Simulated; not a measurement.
# SiO2: the cost of one run

Computed with an electronic-structure code, driven from Python. Level of theory: DFT PBE, plane waves, PAW.

## 1. The structure

Symmetry: P3_221, No. 154, trigonal system. The conventional cell has a = 4.916 Å, b = 4.916 Å, c = 5.408 Å, α = 90.00°, β = 90.00°, γ = 120.00°. Si (site symmetry 2) is surrounded by 4 O at 1.61 Å. Around O (site symmetry 1) lie 2 Si at 1.61 Å.

The script holds or builds the structure itself.

## 2. Script

Contents of sio2.py:

```python
import sys

import dft as az
import numpy as np
import pandas as pd
from pymatgen.core import Structure
from scipy.ndimage import map_coordinates

vectors = np.array([
    [4.91636, 0.0, 0.0],
    [-2.45818, 4.257693, 0.0],
    [0.0, 0.0, 5.4084],
])
system = (
    az.Lattice.of(vectors)
    .atom('Si', (0.46973, 0.0, 2 / 3))
    .atom('Si', (0.0, 0.46973, 1 / 3))
    .atom('Si', (0.53027, 0.53027, 0.0))
    .atom('O', (0.41354, 0.26758, 0.78558))
    .atom('O', (0.73242, 0.14596, 0.452247))
    .atom('O', (0.85404, 0.58646, 0.118913))
    .atom('O', (0.26758, 0.41354, 0.21442))
    .atom('O', (0.14596, 0.73242, 0.547753))
    .atom('O', (0.58646, 0.85404, 0.881087))
)

path = [
    ('G', (0.0, 0.0, 0.0)),
    ('M', (0.5, 0.0, 0.0)),
    ('K', (0.33333, 0.33333, 0.0)),
    ('G', (0.0, 0.0, 0.0)),
    ('A', (0.0, 0.0, 0.5)),
    ('L', (0.5, 0.0, 0.5)),
    ('H', (0.33333, 0.33333, 0.5)),
]
job = (
    system.calculation()
    .functional('PBE')
    .pseudopotentials('paw')
    .kpoints(6, 6, 4)
    .occupations(az.OccupationsMethod.FIXED)
    .scf(tolerance=1e-09)
    .band_structure([point for _, point in path], intervals=8)
    .scf(extra_bands=8)
    .forces()
    .density()
)
try:
    done = job.run(threads=1, backend='cpu')
except az.NonConvergedError as error:
    sys.exit(f'no convergence: {error}')
except az.RefusalError as error:
    sys.exit(f'input refused: {error}')
rep = done.report

n_atoms = len(rep['lattice']['sites'])
print('F =', round(rep['free_energy_ev'], 4), 'eV for', n_atoms, 'atoms')
print('E(sigma -> 0) =', round(rep['energy_sigma0_ev'], 4), 'eV, TS =', round(rep['entropy_ts_ev'], 5), 'eV')
print('closed by', rep['closed_by'], 'after', rep['n_iterations'], 'iterations')

table = pd.DataFrame(rep['forces_ev_ang'], columns=['fx', 'fy', 'fz'])
table.insert(0, 'atom', [site['symbol'] for site in rep['lattice']['sites']])
print(table.round(4).to_string())

final = Structure(done.lattice.cell_ang, [s.symbol for s in done.lattice.sites], [s.position_frac for s in done.lattice.sites])
rho = done.density()
total = sum(channel.density_e_per_ang3 for channel in rho.channels[:2])
grid_cell = np.asarray(rho.fft_grid_basis) @ done.lattice.cell_ang
partner = min(final.get_neighbors(final[0], 5.0), key=lambda n: n.nn_distance)
line = np.linspace(final[0].coords, partner.coords, 9)
points = (line @ np.linalg.inv(grid_cell)) * rho.dims
values = map_coordinates(total, points.T, order=3, mode='grid-wrap')
print(f'from {final[0].specie} to {partner.specie}, {partner.nn_distance:.3f} A')
for t, value in zip(np.linspace(0, partner.nn_distance, 9), values):
    print(f'{t:7.3f} A  {value:9.4f} e/A^3')

bands = done.band_structure()
fermi = bands.fermi_energy_ev
print(f'zero of the bands: {fermi:.3f} eV, the Fermi level found on the SCF mesh')
for spin, channel in enumerate(bands.channels):
    print('channel', spin, '- computed levels within 8 eV of the Fermi level')
    for i, (label, _) in enumerate(path):
        levels = channel.eigenvalues_ev[i * 8] - fermi
        print(f'  {label:3s}', ' '.join(f'{e:7.3f}' for e in levels if abs(e) < 8))
```

## 3. The input behind the calls

The engine receives this input:

```yaml
crystal:
  lattice:
    - [4.91636, 0.0, 0.0]
    - [-2.45818, 4.257693, 0.0]
    - [0.0, 0.0, 5.4084]
  atoms:
    - { symbol: Si, position: [0.46973, 0.0, 0.6666666666666666] }
    - { symbol: Si, position: [0.0, 0.46973, 0.3333333333333333] }
    - { symbol: Si, position: [0.53027, 0.53027, 0.0] }
    - { symbol: O, position: [0.41354, 0.26758, 0.78558] }
    - { symbol: O, position: [0.73242, 0.14596, 0.452247] }
    - { symbol: O, position: [0.85404, 0.58646, 0.118913] }
    - { symbol: O, position: [0.26758, 0.41354, 0.21442] }
    - { symbol: O, position: [0.14596, 0.73242, 0.547753] }
    - { symbol: O, position: [0.58646, 0.85404, 0.881087] }
kpoints:
  mp_grid:
    grid: [6, 6, 4]
  band_path:
    path:
      - [0.0, 0.0, 0.0]
      - [0.5, 0.0, 0.0]
      - [0.33333, 0.33333, 0.0]
      - [0.0, 0.0, 0.0]
      - [0.0, 0.0, 0.5]
      - [0.5, 0.0, 0.5]
      - [0.33333, 0.33333, 0.5]
    npoints: 8
hamiltonian:
  xc: pbe
  pseudopotentials:
    kind: paw
scf:
  n_extra_bands: 8
  convergence:
    dr2_threshold: 1.0e-09
  occupations:
    method: fixed
output:
  write_density: true
  forces: true
```

## 4. The run

Launch:

```console
$ python sio2.py
```

Q: Estimate wall time and peak memory on 1 thread of Arm Neoverse V2, shared host.

About 18 s, with a peak of 0.48 GiB.
